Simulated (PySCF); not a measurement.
# C8H8O: a tour of settings

Which settings matter for C8H8O (`C=C1C=C/C1=C\C(C)=O`)?

Computed with PySCF 2.14.0, with density-fitted response routines of our own, on a single molecule in the gas phase. Atoms are numbered from 0 throughout.

### 1 The molecule as given

17 atoms, charge 0, multiplicity 1; geometry from: GFN2-xTB.

Bonds of the start (Å): C0–C1 1.32, C1–C2 1.47, C2–C3 1.35, C3–C4 1.47, C4–C5 1.34, C5–C6 1.47, C6–C7 1.51, C6–O8 1.21, C4–C1 1.49, C0–H9 1.08, C0–H10 1.08, C2–H11 1.07, C3–H12 1.07, C5–H13 1.08, C7–H14 1.09, C7–H15 1.09, C7–H16 1.09.

### 2 NMR shieldings: PBE0/pcSseg-1

The job: settings as JSON, then the geometry in Å.

```
{"job": {"kind": "nmr", "xc": "PBE0", "basis": "pcSseg-1"}, "charge": 0, "multiplicity": 1}
C     -2.821194     0.684139    -0.345845
C     -1.990029    -0.262172     0.051981
C     -2.079150    -1.678230     0.452176
C     -0.749663    -1.763010     0.695586
C     -0.522155    -0.365258     0.315694
C      0.528321     0.455799     0.227595
C      1.894131     0.034389     0.568732
C      2.939590     1.105357     0.359103
O      2.170174    -1.070690     0.982897
H     -2.475233     1.677431    -0.574277
H     -3.876259     0.497272    -0.454475
H     -2.902585    -2.364433     0.519306
H     -0.079734    -2.528071     1.033665
H      0.390579     1.473482    -0.108885
H      2.699017     1.974823     0.967949
H      3.921363     0.728709     0.633579
H      2.945828     1.412493    -0.685230
```

With the program's defaults for keys left out, this is: GIAO PBE0/pcSseg-1 NMR shielding, non-relativistic, gas phase.

On the command line:

```
$ OMP_NUM_THREADS=1 python probes_run.py task.json out
```

The driver reads the jobs from task.json and runs them one after another.

Output:

```text
coarse grid: 14736 points
cycle   1  E = -384.0898968011  dE =  1.592e+00  |g| = 8.141e-01  |ddm| = 4.117e+00
cycle   2  E = -383.7024728270  dE =  3.874e-01  |g| = 1.610e+00  |ddm| = 3.135e+00
cycle   3  E = -384.2222312135  dE = -5.198e-01  |g| = 1.924e-01  |ddm| = 2.515e+00
cycle   4  E = -384.2306834984  dE = -8.452e-03  |g| = 5.640e-02  |ddm| = 2.385e-01
cycle   5  E = -384.2312954042  dE = -6.119e-04  |g| = 2.524e-02  |ddm| = 7.179e-02
cycle   6  E = -384.2314564218  dE = -1.610e-04  |g| = 7.754e-03  |ddm| = 2.962e-02
cycle   7  E = -384.2314692352  dE = -1.281e-05  |g| = 2.897e-03  |ddm| = 7.640e-03
cycle   8  E = -384.2314711767  dE = -1.941e-06  |g| = 5.984e-04  |ddm| = 3.502e-03
final grid: 143848 points
cycle   9  E = -384.2968375871  dE = -2.661e-05  |g| = 1.251e-02  |ddm| = 6.521e-02
cycle  10  E = -384.2967631311  dE =  7.446e-05  |g| = 2.339e-02  |ddm| = 3.345e-02
cycle  11  E = -384.2968695179  dE = -1.064e-04  |g| = 2.616e-03  |ddm| = 2.370e-02
cycle  12  E = -384.2968709799  dE = -1.462e-06  |g| = 2.356e-04  |ddm| = 2.632e-03
cycle  13  E = -384.2968709841  dE = -4.258e-09  |g| = 1.972e-04  |ddm| = 3.908e-04
cycle  14  E = -384.2968709935  dE = -9.403e-09  |g| = 5.273e-05  |ddm| = 2.187e-04
cycle  15  E = -384.2968709943  dE = -7.152e-10  |g| = 1.110e-05  |ddm| = 5.960e-05
converged SCF energy = -384.2968709943

GIAO shielding tensors (ppm)
atom      isotropic    diamagn.    paramagn.     s11        s22        s33       span
  0 C       85.865     256.245    -170.380     -1.121     84.561    174.156    175.277
  1 C       30.994     257.422    -226.428    -73.765     38.979    127.768    201.533
  2 C       21.640     256.388    -234.748    -82.761      6.915    140.765    223.526
  3 C       27.354     246.969    -219.615    -76.127      9.324    148.865    224.992
  4 C       23.418     249.512    -226.094    -67.991      6.944    131.302    199.293
  5 C       76.495     260.662    -184.168     -2.394     81.979    149.900    152.294
  6 C      -13.274     247.383    -260.657    -97.678    -42.896    100.752    198.429
  7 C      152.043     252.098    -100.055    131.013    135.528    189.588     58.575
  8 O     -302.865     404.251    -707.115   -885.540   -375.001    351.948   1237.488
  9 H       26.654      33.425      -6.772     25.035     25.346     29.579      4.544
 10 H       26.714      27.522      -0.808     25.206     25.279     29.658      4.452
 11 H       24.120      32.883      -8.763     21.910     24.620     25.830      3.921
 12 H       23.519      32.376      -8.857     21.696     22.063     26.797      5.100
 13 H       25.820      36.102     -10.282     23.081     23.907     30.472      7.391
 14 H       29.304      29.126       0.179     26.407     28.997     32.509      6.103
 15 H       29.724      27.477       2.248     26.535     28.178     34.461      7.926
 16 H       29.292      29.770      -0.478     26.432     28.971     32.472      6.040
```

Wall time 27 s (1 thread of AMD EPYC 7B13, shared host); peak memory 0.85 GiB.

The references, computed at this level on geometries of the same kind, shield at (ppm): ¹H TMS 31.72, ¹³C TMS 186.9, ¹⁷O H2O 336.1. Their shielding less the atom's gives the shift. The references are single molecules in the gas phase, so shifts against H2O, NH3, PH3, H3PO4 or CFCl3 are not on the usual liquid scales and can be off by tens of ppm. Atoms listed in one row are averaged.

```csv
atoms,environment,σ (ppm),δ (ppm),δ scaled to CDCl3
C6,ketone carbonyl carbon,-13.3,200.2,193.5
C2,alkene CH,21.6,165.3,159.4
C4,β carbon of a C=C–C=O unit,23.4,163.5,157.7
C3,alkene CH,27.4,159.6,153.8
C1,fully substituted alkene carbon,31.0,155.9,150.3
C5,α carbon of a C=C–C=O unit,76.5,110.4,105.9
C0,terminal =CH2 carbon,85.9,101.1,96.7
C7,methyl carbon α to a carbonyl,152.0,34.9,32.1
H12,hydrogen on an alkene CH,23.52,8.20,7.83
H11,hydrogen on an alkene CH,24.12,7.60,7.27
H13,hydrogen on an α carbon of a C=C–C=O unit,25.82,5.90,5.66
H9,hydrogen on a terminal =CH2 carbon,26.65,5.06,4.88
H10,hydrogen on a terminal =CH2 carbon,26.71,5.00,4.82
"H14, H15, H16",hydrogen on a methyl carbon α to a carbonyl,29.44,2.28,2.25
O8,ketone oxygen,-302.9,638.9,–
```

The scaled column applies a straight-line fit of computed shieldings to shifts measured in CDCl3 (root-mean-square error 0.16 ppm for H, 1.9 ppm for C).

Charges from the same density, by scheme (e):

```csv
atoms,Mulliken,IAO,Hirshfeld,ESP fit
C0,-0.02,-0.34,-0.11,-0.62
C1,-0.23,0.01,-0.01,0.18
C2,-0.02,-0.12,-0.01,-0.19
C3,-0.02,-0.12,-0.02,-0.23
C4,0.01,0.07,0.02,0.28
C5,-0.16,-0.26,-0.08,-0.68
C6,0.21,0.38,0.15,0.88
C7,-0.25,-0.48,-0.13,-0.69
O8,-0.38,-0.44,-0.24,-0.56
```

Mayer bond orders: C0–C1 1.99, C1–C2 1.01, C2–C3 1.59, C3–C4 1.05, C4–C5 1.69, C5–C6 1.01, C6–C7 1.02, C6–O8 1.97, C4–C1 0.96.

Ring of atoms C1, C2, C3, C4: NICS(0) 7.3, NICS(1) -2.1, NICS(1)zz 4.7 ppm (means of both faces).

### 3 Ultraviolet spectrum: PBE0/def2-SVPD

Settings changed since step 2:

```diff
@@ -1,2 +1,2 @@
-{"job": {"kind": "nmr", "xc": "PBE0", "basis": "pcSseg-1"}, "charge": 0, "multiplicity": 1}
+{"job": {"kind": "uv", "xc": "PBE0", "basis": "def2-SVPD", "nstates": 6, "ntriplets": 2}, "charge": 0, "multiplicity": 1}
 C     -2.821194     0.684139    -0.345845
```

Method: TDDFT PBE0/def2-SVPD, vertical, gas phase, core orbitals frozen in the response.

Output:

```text
coarse grid: 14736 points
cycle   1  E = -383.8807890385  dE =  1.508e+00  |g| = 7.823e-01  |ddm| = 1.044e+01
cycle   2  E = -383.4861874811  dE =  3.946e-01  |g| = 1.590e+00  |ddm| = 4.730e+00
cycle   3  E = -384.0092453175  dE = -5.231e-01  |g| = 1.790e-01  |ddm| = 3.554e+00
cycle   4  E = -384.0167331822  dE = -7.488e-03  |g| = 5.614e-02  |ddm| = 4.740e-01
cycle   5  E = -384.0173952872  dE = -6.621e-04  |g| = 2.266e-02  |ddm| = 1.680e-01
cycle   6  E = -384.0175292226  dE = -1.339e-04  |g| = 6.952e-03  |ddm| = 5.905e-02
cycle   7  E = -384.0175395625  dE = -1.034e-05  |g| = 2.891e-03  |ddm| = 1.847e-02
cycle   8  E = -384.0175415869  dE = -2.024e-06  |g| = 5.742e-04  |ddm| = 9.122e-03
final grid: 143848 points
cycle   9  E = -384.0818495946  dE = -2.979e-05  |g| = 1.170e-02  |ddm| = 3.266e-01
cycle  10  E = -384.0817815798  dE =  6.801e-05  |g| = 2.188e-02  |ddm| = 6.253e-02
cycle  11  E = -384.0818788778  dE = -9.730e-05  |g| = 2.468e-03  |ddm| = 3.733e-02
cycle  12  E = -384.0818802568  dE = -1.379e-06  |g| = 1.956e-04  |ddm| = 5.268e-03
cycle  13  E = -384.0818802592  dE = -2.399e-09  |g| = 1.700e-04  |ddm| = 7.985e-04
cycle  14  E = -384.0818802663  dE = -7.036e-09  |g| = 4.926e-05  |ddm| = 4.104e-04
cycle  15  E = -384.0818802669  dE = -6.489e-10  |g| = 1.099e-05  |ddm| = 1.527e-04
converged SCF energy = -384.0818802669

Static polarisability (au): isotropic 103.718, principal 58.859 106.137 146.158

Singlet excitations
state   eV       nm        f      main configurations
  1   3.5300    351.2   0.00006   H-1->L 0.94
  2   4.0905    303.1   0.02455   H->L 0.75, H-2->L 0.24
  3   4.9878    248.6   0.35126   H-2->L 0.54, H->L 0.20, H->L+1 0.15
  4   5.2130    237.8   0.00029   H-1->L+1 0.94
  5   5.3218    233.0   0.18538   H->L+1 0.41, H-2->L+1 0.34, H-2->L 0.19
  6   6.2244    199.2   0.46428   H-2->L+1 0.55, H->L+1 0.40

Triplet excitations (Tamm-Dancoff, eV): 2.7900 3.1149
```

It took 37 s on 1 thread of AMD EPYC 7B13, shared host; peak memory 0.95 GiB.

Frontier orbitals and where they lie:

```csv
orbital,eV,atoms
HOMO−3,-9.94,"C1 20 %, C4 16 %, C0 15 %"
HOMO−2,-7.55,"C5 22 %, C0 18 %, C4 18 %"
HOMO−1,-7.19,"O8 62 %, C6 11 %, C7 11 %"
HOMO,-7.10,"C3 20 %, C2 19 %, C0 17 %"
LUMO,-1.98,"C2 22 %, C4 17 %, C6 14 %"
LUMO+1,-0.93,"C3 26 %, C0 25 %, C1 16 %"
LUMO+2,0.73,"C7 14 %, C0 13 %, C5 13 %"
```

With each of the 6 states as a Gaussian band of 0.4 eV half-width at 1/e, the curve within the window shown has maxima at 244 nm (ε 19,000), 199 nm (ε 19,000) L/(mol cm). Beyond the last state computed it falls off for lack of states. The curve at chosen wavelengths:

```tsv
nm	ε (L/mol/cm)
190	10712
199	18840
209	11782
218	7026
227	10657
237	17014
246	18563
255	14900
265	8490
274	4165
283	2037
293	1280
302	1103
311	956
320	749
330	498
339	310
348	176
358	87
367	44
376	21
386	9
395	4
404	2
414	1
423	0
```

Ground-state properties from the same run:

```csv
property,computed
dipole moment (D),2.53
polarisability (Å³),15.37
HOMO–LUMO gap (eV),5.12
−ε(HOMO) (eV),7.10
```

(Part 1 of 2 ends here.)
